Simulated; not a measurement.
# VRu: the cost of one run

Program: an electronic-structure code. Level of theory: DFT PBE, scalar-relativistic, plane waves, PAW. These are calculated values, not measurements.

1 further run of the same task is left out (set aside as unsound or not needed).

## Step 1: Starting point

The structure is cubic, space group Pm-3m (No. 221). The conventional cell has a = 2.871 Å, b = 2.871 Å, c = 2.871 Å, α = 90.00°, β = 90.00°, γ = 90.00°. Mn (site symmetry m-3m) is surrounded by 8 V at 2.49 Å. V (site symmetry m-3m) is surrounded by 8 Mn at 2.49 Å.

Structure file:

```
Mn V
1.0
     2.87143    0.00000    0.00000
     0.00000    2.87143    0.00000
     0.00000    0.00000    2.87143
Mn V
1 1
Direct
  0.00000 0.00000 0.00000
  0.50000 0.50000 0.50000
```

This cell was relaxed beforehand with the same method: volume 11.84 Å³/atom, gap on the mesh none (metal).

## Step 2: Swap Mn → Ru

The start of VRu: fractional positions of relaxed MnV, cell scaled by 1.016, a guess from tabulated radii. Atoms that may carry a moment start with parallel spins.

## Step 3: Probe: one point at the start (VRu)

File input.yaml:

```yaml
crystal:
  lattice:
    - [2.9183566088, 0.0, 0.0]
    - [0.0, 2.9183566088, 0.0]
    - [0.0, 0.0, 2.9183566088]
  atoms:
    - { symbol: Ru, position: [0.0, 0.0, 0.0] }
    - { symbol: V, position: [0.5, 0.5, 0.5], spin: 2.0 }
basis:
  ecutwfc: 420
kpoints:
  mp_grid: { grid: [6, 6, 6] }
hamiltonian:
  xc: pbe
scf:
  occupations: { method: gaussian, width: 0.1 }
  lower_state_search: "off"
output:
  forces: true
  stress: true
  eigenvalues: true
  populations: true
magnetization:
  spin_polarized: true
```

Run with:

```sh
$ dft run input.yaml --threads 1 --pin off --max-ram 1331MiB --backend cpu --events-out ev --progress --plain --runs-dir out
```

Q: Estimate wall time and peak memory on 1 thread of an x86-64 CPU, shared host.

About 1.6 s, with a peak of 0.31 GiB.
